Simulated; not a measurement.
# Al3Se: one candidate structure

Where does Al3Se go from the start given, random cell with space group Pmma (No. 51)?

Method: DFT PBE, scalar-relativistic, plane waves, PAW.

## 1. The structure to begin with

Symmetry: Pmma, No. 51, orthorhombic system. Conventional cell: a = 5.051 Å, b = 5.163 Å, c = 5.598 Å, α = 90.00°, β = 90.00°, γ = 90.00°. Al (site symmetry mm2) has 4 Al at 1.76 to 2.02 Å as nearest neighbours. Se (site symmetry mm2) is surrounded by 6 Al at 2.75 to 2.83 Å.

As a file:

```xyz
8
Lattice="5.0508 0.0000 0.0000 0.0000 5.1632 0.0000 0.0000 0.0000 5.5981" Properties=species:S:1:pos:R:3 pbc="T T T"
Al    2.3327    2.5816    4.1985
Al    0.1927    2.5816    4.1985
Al    4.8581    2.5816    1.3995
Al    2.7181    2.5816    1.3995
Al    3.7881    2.5816    2.7990
Al    1.2627    2.5816    2.7990
Se    1.2627    0.0000    3.7320
Se    3.7881    0.0000    1.8660
```

## 2. A loose first relaxation

The input, input.yaml:

```yaml
crystal:
  lattice:
    - [5.0508324568, 0.0, 0.0]
    - [0.0, 5.1631854033, 0.0]
    - [0.0, 0.0, 5.5980623667]
  atoms:
    - { symbol: Al, position: [0.4618510728, 0.5, 0.75] }
    - { symbol: Al, position: [0.0381489272, 0.5, 0.75] }
    - { symbol: Al, position: [0.9618510728, 0.5, 0.25] }
    - { symbol: Al, position: [0.5381489272, 0.5, 0.25] }
    - { symbol: Al, position: [0.75, 0.5, 0.5] }
    - { symbol: Al, position: [0.25, 0.5, 0.5] }
    - { symbol: Se, position: [0.25, 0.0, 0.6666666667] }
    - { symbol: Se, position: [0.75, 0.0, 0.3333333333] }
basis:
  ecutwfc: 420
kpoints:
  mp_grid: { grid: [4, 4, 4] }
hamiltonian:
  xc: pbe
scf:
  occupations: { method: gaussian, width: 0.1 }
  lower_state_search: "off"
output:
  forces: true
  stress: true
  eigenvalues: true
relax:
  adjacent_minimum: "off"
  f_tol: 0.04
  max_steps: 70
  cell: { stress_tol: 0.4 }
```

Started as:

```console
$ dft run input.yaml --threads 1 --pin off --max-ram 2560MiB --backend cpu --events-out ev --progress --plain --runs-dir out
```

Output:

```text
Warning: RAYON_NUM_THREADS=1 ignored (pool sized by the plan → 1); use --threads N
Engine: dft, aarch64-unknown-linux-gnu
Pseudopotentials: kind: paw
Pseudopotential: Al, paw, valence charge 3, recommended cutoff 420 eV (normal), Al.paw
Pseudopotential: Se, paw, valence charge 16, recommended cutoff 420 eV (normal), Se.paw
Functional definition: PBE
  parameter kappa = 0.804
  parameter beta = 0.06672455060314922
  exchange = pbe_x(kappa = kappa, mu = beta*pi^2/3)
  correlation = pbe_c(beta = beta)
Crystal: 8 atoms, lattice volume = 145.988 Å³
Basis set: ecut = 420 eV, 2867 PW (Γ), exchange–correlation on 72×72×80 points (8 copies of the dense FFT grid, shifted against one another)
Bands: 33, of which v1, the nominal top of the filled ones, is band 25 counted from 1 (24 counted from 0)
Symmetry: 8 space group operations
Space group: Pmma (ITA 51), of the structure as read, at distance tolerance 5.3e-5 Å
k-points: 27 of 64
Non-local potential: Al, projectors of the file, l = 0: 2, l = 1: 2, l = 2: 1
Non-local potential: Se, projectors of the file, l = 0: 2, l = 1: 2, l = 2: 3, l = 3: 1
PAW form: soft (Blöchl's): semilocal exchange-correlation on the pseudo side does not see the compensation charge
PAW one-centre angular grid: Al, 110 points (default); XC on 64 Gauss nodes
PAW one-centre angular grid: Se, 590 points (default); XC on 64 Gauss nodes
Initial density: superposition of atomic densities (neutral atoms: chi_scale 0, normalization atom), corrected by the library's trained network
Initial wavefunctions: pseudopotential atomic-orbital guess
Functional: x = pbe(κ = 0.804, μ = 0.2195149727645171), c = pbe(β = 0.06672455060314922)
SCF iter   1: F=—  HF=-14134.768495 eV  |F-HF|=—  |Δ(HF+E_count)|=         —  Δρ=7.73e-3  dr2=1.77e-1  ethr=1.77e-3  ⟨swp⟩=9.3  Hψ=4905  notcnv=0  defer=5
preconditioner: auto → LDOS  [metal: Δε(μ)=0.038 eV  Ē_g=8.101 eV  σ=0.100 eV  W_gap=0.21  n_scr=28 (ndim 8)  ℏωp=16.8 eV  f_vac=0.024  D(μ)=2.19/eV (n_scr^D=6)  β→1.0]
SCF iter   2: F=—  HF=-14134.759550 eV  |F-HF|=—  |Δ(HF+E_count)|=   8.95e-3  Δρ=5.43e-3  dr2=9.39e-2  ethr=3.54e-4  ⟨swp⟩=2.1  Hψ=1595  notcnv=0  defer=48
SCF iter   3: F=—  HF=-14134.738908 eV  |F-HF|=—  |Δ(HF+E_count)|=   2.06e-2  Δρ=1.61e-3  dr2=8.07e-3  ethr=1.88e-4  ⟨swp⟩=2.0  Hψ=1309  notcnv=0  defer=48
SCF iter   4: F=—  HF=-14134.737274 eV  |F-HF|=—  |Δ(HF+E_count)|=   1.63e-3  Δρ=3.38e-4  dr2=2.87e-4  ethr=1.61e-5  ⟨swp⟩=2.1  Hψ=1198  notcnv=0  defer=48
SCF iter   5: F=—  HF=-14134.737270 eV  |F-HF|=—  |Δ(HF+E_count)|=   4.56e-6  Δρ=9.63e-5  dr2=8.85e-6  ethr=5.74e-7  ⟨swp⟩=2.0  Hψ=1156  notcnv=0  defer=48
SCF iter   6: F=—  HF=-14134.737095 eV  |F-HF|=—  |Δ(HF+E_count)|=   1.74e-4  Δρ=2.27e-5  dr2=1.39e-6  ethr=1.77e-8  ⟨swp⟩=2.0  Hψ=1295  notcnv=0  defer=48
SCF iter   7: F=-14134.737095 eV  HF=-14134.737095 eV  |F-HF|=2.64e-8  |Δ(HF+E_count)|=   3.76e-9  Δρ=7.05e-6  dr2=4.81e-8  ethr=2.00e-10  ⟨swp⟩=10.9  Hψ=4688  notcnv=0
SCF 1 converged in 7 iterations: F = -14134.737095 eV  dr2 = 4.81e-8
relax step   1: F+E_penalty+E_count = -14134.73709545 eV  Δ(F+E_penalty+E_count) = +0.000e0 eV  max|allowed force component| = 1.802e1 eV/Å  Δτ_max = 0.0000 Å  P = +69.355 GPa  Ω = 145.988 Å³  (7 SCF iters, dr2 threshold 1.00e-7 eV, accepted)
Crystal: 8 atoms, lattice volume = 158.367 Å³
Basis set: ecut = 420 eV, 3103 PW (Γ), exchange–correlation on 72×72×80 points (8 copies of the dense FFT grid, shifted against one another)
Initial density: handed on by an earlier stage of this run
Initial wavefunctions: those handed on with the density
SCF iter   1: F=—  HF=-14153.357654 eV  |F-HF|=—  |Δ(HF+E_count)|=         —  Δρ=3.22e-2  dr2=4.62e0  ethr=3.10e-3  ⟨swp⟩=9.9  Hψ=4477  notcnv=0
preconditioner: auto → LDOS  [metal: Δε(μ)=0.047 eV  Ē_g=7.802 eV  σ=0.100 eV  W_gap=0.25  n_scr=28 (ndim 8)  ℏωp=16.2 eV  f_vac=0.026  D(μ)=2.41/eV (n_scr^D=14)  β→1.0]
SCF iter   2: F=—  HF=-14152.712344 eV  |F-HF|=—  |Δ(HF+E_count)|=   6.45e-1  Δρ=2.66e-2  dr2=2.88e0  ethr=3.10e-3  ⟨swp⟩=4.0  Hψ=2004  notcnv=0  defer=58
SCF iter   3: F=—  HF=-14152.043870 eV  |F-HF|=—  |Δ(HF+E_count)|=   6.68e-1  Δρ=4.83e-3  dr2=6.79e-2  ethr=3.10e-3  ⟨swp⟩=3.1  Hψ=1682  notcnv=0  defer=47
SCF iter   4: F=—  HF=-14152.028316 eV  |F-HF|=—  |Δ(HF+E_count)|=   1.56e-2  Δρ=9.74e-4  dr2=2.88e-3  ethr=1.36e-4  ⟨swp⟩=2.0  Hψ=1641  notcnv=0  defer=47
SCF iter   5: F=—  HF=-14152.027396 eV  |F-HF|=—  |Δ(HF+E_count)|=   9.20e-4  Δρ=3.47e-4  dr2=1.31e-4  ethr=5.75e-6  ⟨swp⟩=2.0  Hψ=1525  notcnv=0  defer=47
SCF iter   6: F=—  HF=-14152.027391 eV  |F-HF|=—  |Δ(HF+E_count)|=   4.68e-6  Δρ=9.50e-5  dr2=1.84e-5  ethr=2.62e-7  ⟨swp⟩=2.1  Hψ=1440  notcnv=0  defer=47
SCF iter   7: F=—  HF=-14152.027393 eV  |F-HF|=—  |Δ(HF+E_count)|=   2.49e-6  Δρ=2.13e-5  dr2=9.07e-7  ethr=3.67e-8  ⟨swp⟩=2.0  Hψ=1519  notcnv=0  defer=47
SCF iter   8: F=-14152.027393 eV  HF=-14152.027393 eV  |F-HF|=1.60e-8  |Δ(HF+E_count)|=   1.76e-7  Δρ=5.36e-6  dr2=5.29e-8  ethr=1.60e-9  ⟨swp⟩=12.3  Hψ=4589  notcnv=0
SCF 2 converged in 8 iterations: F = -14152.027393 eV  dr2 = 5.29e-8
relax step   2: F+E_penalty+E_count = -14152.02739331 eV  Δ(F+E_penalty+E_count) = -1.729e1 eV  max|allowed force component| = 8.276e0 eV/Å  Δτ_max = 0.1893 Å  P = +32.993 GPa  Ω = 158.367 Å³  energy of the carried Pulay correction = -3.690e-3 eV  (8 SCF iters, dr2 threshold 8.00e-7 eV, accepted)
Crystal: 8 atoms, lattice volume = 166.486 Å³
Basis set: ecut = 420 eV, 3239 PW (Γ), exchange–correlation on 72×72×80 points (8 copies of the dense FFT grid, shifted against one another)
iter 1 solved again at ethr=2.27e-3 eV; its pass at ethr=3.10e-3 eV (dr2=1.14e0 eV) is discarded
SCF iter   1: F=—  HF=-14158.560265 eV  |F-HF|=—  |Δ(HF+E_count)|=         —  Δρ=1.55e-2  dr2=1.14e0  ethr=2.27e-3  ⟨swp⟩=1.0  Hψ=5818  notcnv=0
preconditioner: auto → LDOS  [metal: Δε(μ)=0.165 eV  Ē_g=7.590 eV  σ=0.100 eV  W_gap=0.50  n_scr=28 (ndim 8)  ℏωp=15.8 eV  f_vac=0.026  D(μ)=3.70/eV (n_scr^D=26)  β→1.0]
SCF iter   2: F=—  HF=-14158.267890 eV  |F-HF|=—  |Δ(HF+E_count)|=   2.92e-1  Δρ=7.57e-3  dr2=1.49e-1  ethr=2.27e-3  ⟨swp⟩=3.1  Hψ=1706  notcnv=0  defer=5
SCF iter   3: F=—  HF=-14158.234241 eV  |F-HF|=—  |Δ(HF+E_count)|=   3.36e-2  Δρ=2.39e-3  dr2=2.27e-2  ethr=2.98e-4  ⟨swp⟩=2.4  Hψ=1927  notcnv=0  defer=63
SCF iter   4: F=—  HF=-14158.227039 eV  |F-HF|=—  |Δ(HF+E_count)|=   7.20e-3  Δρ=7.87e-4  dr2=3.51e-3  ethr=4.54e-5  ⟨swp⟩=2.0  Hψ=1501  notcnv=0  defer=63
SCF iter   5: F=—  HF=-14158.226390 eV  |F-HF|=—  |Δ(HF+E_count)|=   6.48e-4  Δρ=2.37e-4  dr2=1.46e-4  ethr=7.02e-6  ⟨swp⟩=2.2  Hψ=1213  notcnv=0  defer=63
SCF iter   6: F=—  HF=-14158.226221 eV  |F-HF|=—  |Δ(HF+E_count)|=   1.69e-4  Δρ=7.32e-5  dr2=1.79e-5  ethr=2.92e-7  ⟨swp⟩=2.0  Hψ=1524  notcnv=0  defer=65
SCF iter   7: F=—  HF=-14158.226207 eV  |F-HF|=—  |Δ(HF+E_count)|=   1.42e-5  Δρ=2.99e-5  dr2=1.60e-6  ethr=3.58e-8  ⟨swp⟩=2.0  Hψ=1514  notcnv=0  defer=65
SCF iter   8: F=-14158.226207 eV  HF=-14158.226207 eV  |F-HF|=1.42e-7  |Δ(HF+E_count)|=   1.27e-7  Δρ=6.17e-6  dr2=6.54e-8  ethr=1.60e-9  ⟨swp⟩=11.4  Hψ=5153  notcnv=0
SCF 3 converged in 8 iterations: F = -14158.226207 eV  dr2 = 6.54e-8
relax step   3: F+E_penalty+E_count = -14158.22620686 eV  Δ(F+E_penalty+E_count) = -6.199e0 eV  max|allowed force component| = 2.639e0 eV/Å  Δτ_max = 0.1321 Å  P = +17.661 GPa  Ω = 166.486 Å³  energy of the carried Pulay correction = -5.952e-3 eV  (8 SCF iters, dr2 threshold 8.00e-7 eV, accepted)
[... from here on, the SCF cycles and remarks between the steps are left out ...]
relax step   4: F+E_penalty+E_count = -14160.55961641 eV  Δ(F+E_penalty+E_count) = -2.333e0 eV  max|allowed force component| = 1.196e0 eV/Å  Δτ_max = 0.0529 Å  P = +9.761 GPa  Ω = 173.679 Å³  energy of the carried Pulay correction = -7.862e-3 eV  (7 SCF iters, dr2 threshold 8.00e-7 eV, accepted)
relax step   5: F+E_penalty+E_count = -14161.81403929 eV  Δ(F+E_penalty+E_count) = -1.254e0 eV  max|allowed force component| = 3.373e-1 eV/Å  Δτ_max = 0.0757 Å  P = +4.962 GPa  Ω = 178.987 Å³  energy of the carried Pulay correction = -9.217e-3 eV  (6 SCF iters, dr2 threshold 8.00e-7 eV, accepted)
relax step   6: F+E_penalty+E_count = -14162.31109195 eV  Δ(F+E_penalty+E_count) = -4.971e-1 eV  max|allowed force component| = 1.830e-1 eV/Å  Δτ_max = 0.0489 Å  P = +1.414 GPa  Ω = 185.990 Å³  energy of the carried Pulay correction = -1.094e-2 eV  (7 SCF iters, dr2 threshold 8.00e-7 eV, accepted)
relax step   7: F+E_penalty+E_count = -14162.44042143 eV  Δ(F+E_penalty+E_count) = -1.293e-1 eV  max|allowed force component| = 7.187e-2 eV/Å  Δτ_max = 0.0778 Å  P = +0.351 GPa  Ω = 186.782 Å³  energy of the carried Pulay correction = -1.113e-2 eV  (6 SCF iters, dr2 threshold 8.00e-7 eV, accepted)
relax step   8: F+E_penalty+E_count = -14162.44153760 eV  Δ(F+E_penalty+E_count) = -1.116e-3 eV  max|allowed force component| = 5.838e-2 eV/Å  Δτ_max = 0.0361 Å  P = -0.482 GPa  Ω = 189.445 Å³  energy of the carried Pulay correction = -1.176e-2 eV  (6 SCF iters, dr2 threshold 8.00e-7 eV, accepted)
relax step   9: F+E_penalty+E_count = -14162.44869422 eV  Δ(F+E_penalty+E_count) = -7.157e-3 eV  max|allowed force component| = 5.122e-3 eV/Å  Δτ_max = 0.0066 Å  P = +0.033 GPa  Ω = 187.576 Å³  energy of the carried Pulay correction = -1.132e-2 eV  (5 SCF iters, dr2 threshold 8.00e-7 eV, accepted)
relax step  10: F+E_penalty+E_count = -14162.63596635 eV  Δ(F+E_penalty+E_count) = -1.873e-1 eV  max|allowed force component| = 6.155e-2 eV/Å  Δτ_max = 0.0000 Å  P = +0.790 GPa  Ω = 187.576 Å³  stress off target by 1.85e0 GPa  SCF on the basis re-selected at this cell (its energy is not comparable with the rows above)  (7 SCF iters)
relax step  11: F+E_penalty+E_count = -14162.65505402 eV  Δ(F+E_penalty+E_count) = -1.909e-2 eV  max|allowed force component| = 3.557e-2 eV/Å  Δτ_max = 0.0025 Å  P = -0.022 GPa  Ω = 190.256 Å³  energy of the carried Pulay correction = -5.668e-4 eV  (5 SCF iters, dr2 threshold 8.00e-7 eV, accepted)
iter 1 solved again at ethr=2.24e-7 eV; its pass at ethr=3.10e-3 eV (dr2=1.12e-4 eV) is discarded
SCF iter   1: F=—  HF=-14162.652358 eV  |F-HF|=—  |Δ(HF+E_count)|=         —  Δρ=2.62e-4  dr2=3.41e-6  ethr=2.24e-7  ⟨swp⟩=3.1  Hψ=6151  notcnv=0
preconditioner: auto → LDOS  [metal: Δε(μ)=0.076 eV  Ē_g=7.176 eV  σ=0.100 eV  W_gap=0.37  n_scr=36 (ndim 8)  ℏωp=14.7 eV  f_vac=0.014  D(μ)=2.59/eV (n_scr^D=10)  β→1.0]
SCF iter   2: F=—  HF=-14162.655711 eV  |F-HF|=—  |Δ(HF+E_count)|=   3.35e-3  Δρ=1.43e-5  dr2=1.15e-6  ethr=6.81e-9  ⟨swp⟩=2.9  Hψ=1429  notcnv=0
SCF iter   3: F=—  HF=-14162.655710 eV  |F-HF|=—  |Δ(HF+E_count)|=   1.20e-6  Δρ=7.32e-6  dr2=1.29e-7  ethr=2.30e-9  ⟨swp⟩=2.0  Hψ=1292  notcnv=0
SCF iter   4: F=—  HF=-14162.655711 eV  |F-HF|=—  |Δ(HF+E_count)|=   1.13e-6  Δρ=2.04e-6  dr2=2.37e-8  ethr=2.58e-10  ⟨swp⟩=2.2  Hψ=1502  notcnv=0
SCF iter   5: F=—  HF=-14162.655711 eV  |F-HF|=—  |Δ(HF+E_count)|=   2.23e-9  Δρ=1.21e-6  dr2=6.71e-9  ethr=1.02e-11  ⟨swp⟩=6.2  Hψ=3333  notcnv=0
SCF iter   6: F=-14162.655711 eV  HF=-14162.655711 eV  |F-HF|=9.20e-10  |Δ(HF+E_count)|=   1.11e-8  Δρ=2.92e-7  dr2=3.05e-10  ethr=1.02e-11  ⟨swp⟩=4.0  Hψ=2728  notcnv=0
SCF 12 converged in 6 iterations: F = -14162.655711 eV  dr2 = 3.05e-10
relax step  12: F+E_penalty+E_count = -14162.65571134 eV  Δ(F+E_penalty+E_count) = -6.573e-4 eV  max|allowed force component| = 3.568e-2 eV/Å  Δτ_max = 0.0000 Å  P = -0.021 GPa  Ω = 190.256 Å³  stress off target by 1.80e-1 GPa  SCF on the basis re-selected at this cell (its energy is not comparable with the rows above)  (6 SCF iters)
basis re-selected at this cell: Δ(F+E_penalty+E_count) = -6.573e-4 eV, ΔP = +0.001 GPa vs the last step (what re-selecting the basis moved, of the pressure what is left beyond the Pulay correction that the steps carried, after the strain that the cell walked since its last selection, with what the two solves' SCF thresholds leave and, on support functions, any second-order correction that the steps lacked; it is no measure of the basis error at this ecutwfc). This SCF's stress stands 1.80e-1 GPa from its target on what of the cell is left free (relax.cell.stress_tol is 4.00e-1 GPa) and its largest allowed force component is 3.57e-2 eV/Å (relax.f_tol is 4.00e-2 eV/Å): within both
SCF converged after 6 iterations
Free energy (F): -14162.655711 eV
Harris-Foulkes:  -14162.655711 eV  (|F-HF|=9.20e-10)
Internal energy: -14162.642766 eV  (E = F + TS)
E sigma→0 (E₀):  -14162.649238 eV
Entropy (-TS):   -0.012946 eV (-1.618 meV/atom)
Fermi energy:    5.632648 eV
--- Per-component energies (eV) ---
  E_band       = -831.135758
  E_kinetic    = 363.256138
  E_local      = -6368.711014  (includes V_loc(G=0)·N_el)
  E_nonlocal   = -1125.867397
  E_hartree    = 3124.138288
  E_xc         = -441.362483
  E_vxc        = -362.644192  (∫ρ·V_xc dr)
  E_paw        = -6627.161684  (= ΣΔE_a)
  E_vpaw       = 414.554496  (= ΣTr[D̂ρ^β])
  E_aug_tail   = -0.001190  (compensation charges beyond the density's cutoff)
  E_ewald      = -3086.933423
  E_smearing   = -0.012946  (= −TS)
  E_closure    = -0.000000  (closes the sum)
  Σ components = -14162.655711   (vs F -14162.655711, Δ=0.00e0)
--- Forces (eV/Å), atoms counted from 1 ---
  atom   1  Al     0.03567637     0.00000000    -0.00991449
  atom   2  Al    -0.03567637     0.00000000    -0.00991449
  atom   3  Al     0.03567637     0.00000000     0.00991449
  atom   4  Al    -0.03567637     0.00000000     0.00991449
  atom   5  Al    -0.00000000     0.00000000     0.02344526
  atom   6  Al     0.00000000     0.00000000    -0.02344526
  atom   7  Se    -0.00000000     0.00000000     0.00360631
  atom   8  Se     0.00000000     0.00000000    -0.00360631
  max |Σ_I F_I| component: 2.08e-17 eV/Å
--- Stress (GPa, compression-positive) ---
       -0.180121      -0.000000       0.000000
       -0.000000      -0.016779       0.000000
        0.000000       0.000000       0.135094
  P = ⅓ Tr σ = -0.0206 GPa (-0.206 kbar)
--- Band table (eV; the first three rows and the last of 27) ---
  k-point 0: bands = ["-42.4298", "-42.4298", "-42.4014", "-42.4014", "-42.3970", "-42.3970", "-42.3032", "-42.3032", "-42.3032", "-42.3031", "-8.0081", "-7.7213", "-1.8896", "-0.7575", "0.2103", "0.4171", "0.7173", "1.2917", "1.9267", "2.2206", "2.6184", "3.6486", "3.9268", "4.2426", "5.1056", "6.2809", "6.7028", "7.1833", "7.3194", "7.8818", "8.0399", "8.2484", "8.5080"]
  k-point 1: bands = ["-42.4298", "-42.4298", "-42.4014", "-42.4014", "-42.3970", "-42.3970", "-42.3032", "-42.3032", "-42.3032", "-42.3031", "-7.9765", "-7.7556", "-1.8258", "-1.1159", "0.5421", "0.7785", "0.8381", "1.2106", "1.5854", "2.1875", "2.4273", "3.6127", "4.2063", "4.3156", "5.0974", "5.6575", "6.7966", "7.2832", "7.5258", "7.6323", "8.0242", "8.8217", "9.0882"]
  k-point 2: bands = ["-42.4298", "-42.4298", "-42.4014", "-42.4014", "-42.3970", "-42.3970", "-42.3032", "-42.3032", "-42.3032", "-42.3031", "-7.9293", "-7.8055", "-1.7067", "-1.4083", "0.7736", "0.8775", "1.0919", "1.1886", "1.6272", "1.9335", "2.5750", "2.8404", "4.3956", "4.7028", "5.0524", "5.5016", "7.0065", "7.2580", "7.5200", "7.8358", "8.2797", "8.3701", "8.5346"]
  k-point 26: bands = ["-42.4298", "-42.4298", "-42.4015", "-42.4015", "-42.3970", "-42.3970", "-42.3032", "-42.3032", "-42.3032", "-42.3032", "-7.5436", "-7.5436", "-2.4793", "-2.4793", "-0.8555", "-0.8555", "1.4350", "1.4350", "3.0178", "3.0178", "3.2731", "3.2731", "4.1325", "4.1325", "6.9873", "6.9873", "7.1413", "7.1413", "8.0176", "8.0176", "8.4074", "8.4074", "8.8559"]
--- Relaxed structure (10 steps of the walk, 10 accepted, 2 SCFs on fresh bases) ---
  F+E_penalty+E_count = -14162.65571134 eV   max|allowed force component| = 3.568e-2 eV/Å   (the final SCF, on the basis selected at the relaxed cell)
  cell:  # Å, volume = 190.2562 Å³
    - [5.473558378022826, 0.0, 0.0]
    - [0.0, 4.710735623795829, 0.0]
    - [0.0, 0.0, 7.378706956546775]
  atoms:
    - { symbol: Al, position: [0.4970791216052062, 0.5, 0.8209227399265366] }
    - { symbol: Al, position: [0.0029208783947937793, 0.5, 0.8209227399265366] }
    - { symbol: Al, position: [0.9970791216052066, 0.5, 0.17907726007346345] }
    - { symbol: Al, position: [0.5029208783947939, 0.5, 0.17907726007346345] }
    - { symbol: Al, position: [0.75, 0.5, 0.49607707466219353] }
    - { symbol: Al, position: [0.25, 0.5, 0.5039229253378066] }
    - { symbol: Se, position: [0.25, -1.0745950227421688e-35, 0.7269525684098835] }
    - { symbol: Se, position: [0.75, -8.706041031707741e-36, 0.27304743159011646] }
```

It took 97 s on 1 thread of Arm Neoverse V2, shared host; peak memory 0.47 GiB.

Step by step:

| step | energy from step 1 (eV/cell) | largest force component (eV/Å) | pressure (GPa) | volume (Å³) |
| --- | --- | --- | --- | --- |
| 1 | 0.0000 | 18.0221 | 69.35 | 145.99 |
| 2 | -17.2903 | 8.2757 | 32.99 | 158.37 |
| 3 | -23.4891 | 2.6388 | 17.66 | 166.49 |
| 4 | -25.8225 | 1.1958 | 9.76 | 173.68 |
| 5 | -27.0769 | 0.3373 | 4.96 | 178.99 |
| 6 | -27.5740 | 0.1830 | 1.41 | 185.99 |
| 7 | -27.7033 | 0.0719 | 0.35 | 186.78 |
| 8 | -27.7044 | 0.0584 | -0.48 | 189.44 |
| 9 | -27.7116 | 0.0051 | 0.03 | 187.58 |
| 10 | -27.8989 | 0.0616 | 0.79 | 187.58 |
| 11 | -27.9180 | 0.0356 | -0.02 | 190.26 |
| 12 | -27.9186 | 0.0357 | -0.02 | 190.26 |

Step 1 is the start. Steps 10, 12 each repeat the geometry before them on a plane-wave basis chosen anew, so the energy can jump there without any move.

|  | before | after | change |
| --- | --- | --- | --- |
| a (Å) | 5.051 | 5.474 | +8.4 % |
| b (Å) | 5.163 | 4.711 | -8.8 % |
| c (Å) | 5.598 | 7.379 | +31.8 % |
| volume (Å³/atom) | 18.25 | 23.78 | +30.3 % |
| shortest distance (Å) | 1.762 | 2.643 | +50.0 % |
| space group (0.01 Å) | Pmma | Pmma | same |

The run keeps the 8 symmetry operations of the start, so it could not have lowered the symmetry.

[end of part 1 of 2]
